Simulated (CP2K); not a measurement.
# C2H7NSi (SMILES NC1C[SiH2]1): AM1

What is the energy change on altering one bond length of C2H7NSi at AM1? 

The calculation is run with CP2K 2026.2.

3 further runs of the same task are left out: 2 that didn't finish, 1 set aside as unsound or not needed.

## Step 1: Starting point

The species is C2H7NSi (11 atoms), meant as a singlet with charge 0. As SMILES, `NC1C[SiH2]1`. The coordinates come from a PBE0-D4/def2-TZVP relaxation. This is one conformer, not always the lowest.

Bond lengths: N1–C2 1.437 Å, C2–C3 1.539 Å, C2–Si4 1.862 Å, C3–Si4 1.848 Å, N1–H5 1.011 Å, N1–H6 1.014 Å, C2–H7 1.094 Å, C3–H8 1.085 Å, C3–H9 1.086 Å, Si4–H10 1.479 Å, Si4–H11 1.476 Å. Some angles: N1–C2–C3 114.5°, N1–C2–Si4 118.4°, C3–C2–Si4 65.0°, C2–C3–Si4 65.9°, C2–Si4–C3 49.0°, N1–C2–H7 118.0°, C3–C2–H7 113.0°, Si4–C2–H7 116.4°, C2–N1–H5 111.6°, C2–N1–H6 111.3°.

## Step 2: The energy at AM1

Contents of molecule.xyz:

```xyz
11

N     -1.337200     0.826100    -0.314200
C      0.048100     0.587400    -0.015100
C      0.296100    -0.519700     1.025200
Si     0.845000    -0.955900    -0.685100
H     -1.450400     1.288300    -1.206000
H     -1.774000     1.401500     0.397500
H      0.701400     1.454200     0.118600
H      1.025100    -0.311700     1.801300
H     -0.607900    -0.997000     1.390600
H      2.288700    -0.939900    -1.005500
H      0.030300    -1.890100    -1.486800
```

Contents of mol.inp:

```
&GLOBAL
   PROJECT mol
   RUN_TYPE ENERGY
   PRINT_LEVEL MEDIUM
&END

&FORCE_EVAL
   METHOD QS
   &DFT
      &QS
         METHOD AM1
         EPS_DEFAULT 1.0E-10
         &SE
            &COULOMB
               CUTOFF [angstrom] 50
               RC_RANGE [angstrom] 0
            &END
            &EXCHANGE
               CUTOFF [angstrom] 50
               RC_RANGE [angstrom] 0
            &END
         &END
      &END
      ! isolated system
      &POISSON
         PERIODIC NONE
         POISSON_SOLVER ANALYTIC
      &END
      &SCF
         SCF_GUESS ATOMIC
         EPS_SCF 1.0E-07
         MAX_SCF 50
         &OT
            MINIMIZER DIIS
            PRECONDITIONER FULL_ALL
         &END
         &OUTER_SCF
            EPS_SCF 1.0E-07
            MAX_SCF 5
         &END
      &END
      ! extra output
      &PRINT
         &MOMENTS
            PERIODIC F
            REFERENCE COM
            MAX_MOMENT 1
         &END
         &MO_CUBES
            NLUMO 1
            NHOMO -1
            WRITE_CUBE F
         &END
         &HIRSHFELD OFF
         &END
      &END
   &END
   &SUBSYS
      ! vacuum box
      &CELL
         ABC 14.1 13.3 13.3
         PERIODIC NONE
      &END
      &TOPOLOGY
         COORD_FILE_NAME molecule.xyz
         COORD_FILE_FORMAT XYZ
         &CENTER_COORDINATES
         &END
      &END
   &END
&END
```

Launch:

```console
$ OMP_NUM_THREADS=1 cp2k.psmp -i mol.inp -o mol.out
```

What it wrote:

```text
CP2K| version string:                                       CP2K version 2026.2
 CP2K| Input file name                                                   mol.inp

 GLOBAL| Basis set file name                                           BASIS_SET
 GLOBAL| Potential file name                                           POTENTIAL
 GLOBAL| Coordinate file name                                       molecule.xyz
 GLOBAL| Method name                                                        CP2K
 GLOBAL| Project name                                                        mol
 GLOBAL| Run type                                                         ENERGY
 GLOBAL| FFT library                                                       FFTW3
 GLOBAL| Diagonalization library                                       ScaLAPACK
 GLOBAL| Global print level                                               MEDIUM
 GLOBAL| Total number of message passing processes                             1
 GLOBAL| Number of threads for this process                                    1
 GLOBAL| CPU model name                                                  UNKNOWN

 CELL| Volume [angstrom^3]:                                          2494.149000
 CELL| Vector a [angstrom]:      14.100     0.000     0.000   |a| =    14.100000
 CELL| Vector b [angstrom]:       0.000    13.300     0.000   |b| =    13.300000
 CELL| Vector c [angstrom]:       0.000     0.000    13.300   |c| =    13.300000
 CELL| Angle (b,c), alpha [degree]:                                    90.000000
 CELL| Angle (a,c), beta  [degree]:                                    90.000000
 CELL| Angle (a,b), gamma [degree]:                                    90.000000
 CELL| Numerically orthorhombic:                                             YES
 CELL| Periodicity                                                          NONE

 GENERATE|  Preliminary Number of Bonds generated:                             0
 GENERATE|  Achieved consistency in connectivity generation.

                                   2008 - 2015

 SEMIEMPIRICAL|                             Coulomb Integral cutoff/taper values
 SEMIEMPIRICAL| Cutoff [a.u.]                                             94.486
 SEMIEMPIRICAL| Taper  [a.u.]                                             94.486
 SEMIEMPIRICAL| Range  [a.u.]                                              0.000

 SEMIEMPIRICAL|                            Exchange Integral cutoff/taper values
 SEMIEMPIRICAL| Cutoff [a.u.]                                             94.486
 SEMIEMPIRICAL| Taper  [a.u.]                                             94.486
 SEMIEMPIRICAL| Range  [a.u.]                                              0.000

 ATOMIC KIND INFORMATION

  1. Atomic kind: N                                     Number of atoms:       1

     Orbital Basis Set                                           Nitrogen_STO-6G

       Number of orbital shell sets:                                           2
       Number of orbital shells:                                               2
       Number of primitive Cartesian functions:                               12
       Number of Cartesian basis functions:                                    4
       Number of spherical basis functions:                                    4
       Norm type:                                                              2

     AE Potential information for                                       Nitrogen
       Gaussian exponent of the core charge distribution:               3.555556
       Electronic configuration (s p d ...):                       2   3   0   0

  2. Atomic kind: C                                     Number of atoms:       2

     Orbital Basis Set                                             Carbon_STO-6G

       Number of orbital shell sets:                                           2
       Number of orbital shells:                                               2
       Number of primitive Cartesian functions:                               12
       Number of Cartesian basis functions:                                    4
       Number of spherical basis functions:                                    4
       Norm type:                                                              2

     AE Potential information for                                         Carbon
       Gaussian exponent of the core charge distribution:               3.373250
       Electronic configuration (s p d ...):                       2   2   0   0

  3. Atomic kind: Si                                    Number of atoms:       1

     Orbital Basis Set                                            Silicon_STO-6G

       Number of orbital shell sets:                                           2
       Number of orbital shells:                                               2
       Number of primitive Cartesian functions:                               12
       Number of Cartesian basis functions:                                    4
       Number of spherical basis functions:                                    4
       Norm type:                                                              2

     AE Potential information for                                        Silicon
       Gaussian exponent of the core charge distribution:               1.623245
       Electronic configuration (s p d ...):                       2   2   0   0

  4. Atomic kind: H                                     Number of atoms:       7

     Orbital Basis Set                                           Hydrogen_STO-6G

       Number of orbital shell sets:                                           1
       Number of orbital shells:                                               1
       Number of primitive Cartesian functions:                                6
       Number of Cartesian basis functions:                                    1
       Number of spherical basis functions:                                    1
       Norm type:                                                              2

     AE Potential information for                                       Hydrogen
       Gaussian exponent of the core charge distribution:              12.500000
       Electronic configuration (s p d ...):                       1   0   0   0

 MOLECULE KIND INFORMATION

 All atoms are their own molecule, skipping detailed information

 TOTAL NUMBERS AND MAXIMUM NUMBERS

  Total number of            - Atomic kinds:                                   4
                             - Atoms:                                         11
                             - Shell sets:                                    15
                             - Shells:                                        15
                             - Primitive Cartesian functions:                 90
                             - Cartesian basis functions:                     23
                             - Spherical basis functions:                     23

  Maximum angular momentum of the orbital basis functions:                     1

 MODULE QUICKSTEP: ATOMIC COORDINATES IN ANGSTROM

   Atom Kind Element         X             Y             Z       Z(eff)     Mass
      1    1 N     7      5.455450      7.694050      6.178550   5.0000  14.0067
      2    2 C     6      6.840750      7.455350      6.477650   4.0000  12.0107
      3    2 C     6      7.088750      6.348250      7.517950   4.0000  12.0107
[... 7 lines of this table left out ...]
     11    4 H     1      6.822950      4.977850      5.005950   1.0000   1.0079

 SCF PARAMETERS         Density guess:                                    ATOMIC
                        --------------------------------------------------------
                        max_scf:                                              50
                        max_scf_history:                                       0
                        max_diis:                                              4
                        --------------------------------------------------------
                        eps_scf:                                        1.00E-07
                        eps_scf_history:                                0.00E+00
                        eps_diis:                                       0.00E+00
                        eps_eigval:                                     1.00E-05
                        --------------------------------------------------------
                        level_shift [a.u.]:                             0.000000
                        --------------------------------------------------------
                        Outer loop SCF in use
                        No variables optimised in outer loop
                        eps_scf                                         1.00E-07
                        max_scf                                                5
                        No outer loop optimization
                        step_size                                       5.00E-01

 PW_GRID| Information for grid number                                          1
 PW_GRID| Cutoff [a.u.]                                                      1.0
 PW_GRID| spherical cutoff:                                                   NO
 PW_GRID|   Bounds   1             -6       5                Points:          12
 PW_GRID|   Bounds   2             -6       5                Points:          12
 PW_GRID|   Bounds   3             -6       5                Points:          12
 PW_GRID| Volume element (a.u.^3)   9.740         Volume (a.u.^3)     16831.3520
 PW_GRID| Grid span                                                    FULLSPACE

 POISSON| Solver                                                        ANALYTIC
 POISSON| Periodicity                                                       NONE

 Extrapolation method: initial_guess

 Number of electrons:                                                         24
 Number of occupied orbitals:                                                 12
 Number of molecular orbitals:                                                12

 Number of orbital functions:                                                 23
 Number of independent orbital functions:                                     23

 SCF WAVEFUNCTION OPTIMIZATION

  ----------------------------------- OT ---------------------------------------
  Minimizer      : DIIS                : direct inversion
                                         in the iterative subspace
                                         using   7 DIIS vectors
                                         safer DIIS on
  Preconditioner : FULL_ALL            : diagonalization, state selective
  Precond_solver : DEFAULT
  stepsize       :    0.15000000                  energy_gap     :    0.08000000
  eps_taylor     :   0.10000E-15                  max_taylor     :             4
  ----------------------------------- OT ---------------------------------------

  Step     Update method      Time    Convergence         Total energy    Change
  ------------------------------------------------------------------------------
     1 OT DIIS     0.15E+00    0.0     0.34645410       -19.0064514691 -1.90E+01
     2 OT DIIS     0.15E+00    0.0     0.29575216       -21.4716411079 -2.47E+00
     3 OT DIIS     0.15E+00    0.0     0.15771745       -22.6503360228 -1.18E+00
[... 46 lines of this table left out ...]
    50 OT DIIS     0.15E+00    0.0     0.00066444       -23.3139335307 -1.10E-04

  Leaving inner SCF loop after reaching    50 steps.

  Core-core repulsion energy [eV]:                           1512.61063884420673
  Core Hamiltonian energy [eV]:                              -985.93841974536565
  Two-electron integral energy [eV]:                        -2322.15322721980328
  Electronic energy [eV]:                                   -2147.01503335526741

  Total energy [eV]:                                         -634.40439451106056

  Atomic reference energy [eV]:                               643.05291731010720
  Heat of formation [kcal/mol]:                               199.43968948425260

  outer SCF iter =    1 RMS gradient =   0.66E-03 energy =        -23.3139335307

  ----------------------------------- OT ---------------------------------------
  Minimizer      : DIIS                : direct inversion
                                         in the iterative subspace
                                         using   7 DIIS vectors
                                         safer DIIS on
  Preconditioner : FULL_ALL            : diagonalization, state selective
  Precond_solver : DEFAULT
  stepsize       :    0.15000000                  energy_gap     :    0.08000000
  eps_taylor     :   0.10000E-15                  max_taylor     :             4
  ----------------------------------- OT ---------------------------------------

  Step     Update method      Time    Convergence         Total energy    Change
  ------------------------------------------------------------------------------
     1 OT DIIS     0.15E+00    0.0     0.00080551       -23.3140137495 -8.02E-05
     2 OT DIIS     0.15E+00    0.0     0.00071883       -23.3140386824 -2.49E-05
     3 OT SD       0.15E+00    0.0     0.00081428       -23.3140757309 -3.70E-05
[... 38 lines of this table left out ...]
    42 OT DIIS     0.15E+00    0.0     0.00000004       -23.6051120015 -1.42E-12

  *** SCF run converged in    42 steps ***

  Core-core repulsion energy [eV]:                           1512.61063884420673
  Core Hamiltonian energy [eV]:                              -990.38270205380718
  Two-electron integral energy [eV]:                        -2329.11140088272987
  Electronic energy [eV]:                                   -2154.93840249517189

  Total energy [eV]:                                         -642.32776365096527

  Atomic reference energy [eV]:                               643.05291731010720
  Heat of formation [kcal/mol]:                                16.72244196703398

  outer SCF iter =    2 RMS gradient =   0.38E-07 energy =        -23.6051120015
  outer SCF loop converged in   2 iterations or   92 steps

 POPULATION ANALYSIS

  # Atom   Element   Kind        Atomic population                    Net charge
       1      N         1                 5.315513                     -0.315513
       2      C         2                 4.297808                     -0.297808
       3      C         2                 4.415532                     -0.415532
[... 7 lines of this table left out ...]
      11      H         4                 1.136441                     -0.136441
 # Total charge                          24.000000                     -0.000000

 SE_DIPOLE| Dipole type                                             non-periodic
 SE_DIPOLE| Moment [a.u.]          -0.27753362      -0.38389064       0.07238468
 SE_DIPOLE| Moment [Debye]         -0.70542004      -0.97575258       0.18398349
 SE_DIPOLE| Derivative [a.u.]       0.00000000       0.00000000       0.00000000

 *** WARNING in qs_scf_post_se.F:140 :: Printing of MO cube files not ***
 *** implemented for Semi-Empirical method.                           ***

 ENERGY| Total FORCE_EVAL ( QS ) energy [hartree]            -23.605112001542075

 MEMORY| Estimated peak process memory [MiB]                                 139

 -------------------------------------------------------------------------------
 ----                             MULTIGRID INFO                            ----
 -------------------------------------------------------------------------------
 total grid count     :          1806              cutoff [a.u.]            1.00

 -------------------------------------------------------------------------------
 -                                                                             -
 -                                T I M I N G                                  -
 -                                                                             -
 -------------------------------------------------------------------------------
 SUBROUTINE                       CALLS  ASD         SELF TIME        TOTAL TIME
                                MAXIMUM       AVERAGE  MAXIMUM  AVERAGE  MAXIMUM
 CP2K                                 1  1.0    0.002    0.002    0.572    0.572
 qs_energies                          1  2.0    0.000    0.000    0.565    0.565
 scf_env_do_scf                       1  3.0    0.000    0.000    0.563    0.563
 scf_env_do_scf_inner_loop           92  4.0    0.004    0.004    0.555    0.555
 qs_scf_new_mos                      92  5.0    0.000    0.000    0.501    0.501
 qs_scf_loop_do_ot                   92  6.0    0.000    0.000    0.500    0.500
 ot_scf_mini                         92  7.0    0.001    0.001    0.477    0.477
 dbcsr_multiply_generic            2063 10.3    0.027    0.027    0.428    0.428
 ot_mini                             92  8.0    0.000    0.000    0.333    0.333
 qs_ot_get_derivative                92  9.0    0.000    0.000    0.256    0.256
 make_m2s                          4126 11.3    0.013    0.013    0.186    0.186
 qs_ot_get_derivative_diag           81 10.0    0.001    0.001    0.172    0.172
 multiply_cannon                   2063 11.3    0.068    0.068    0.113    0.113
 qs_ot_get_p                         94  8.0    0.000    0.000    0.106    0.106
 make_images                       4126 12.3    0.036    0.036    0.100    0.100
 -------------------------------------------------------------------------------

 -------------------------------------------------------------------------------
```

It took 0.79 s on 1 thread of Arm Neoverse V2, shared host.

(Part 1 of 2 ends here.)
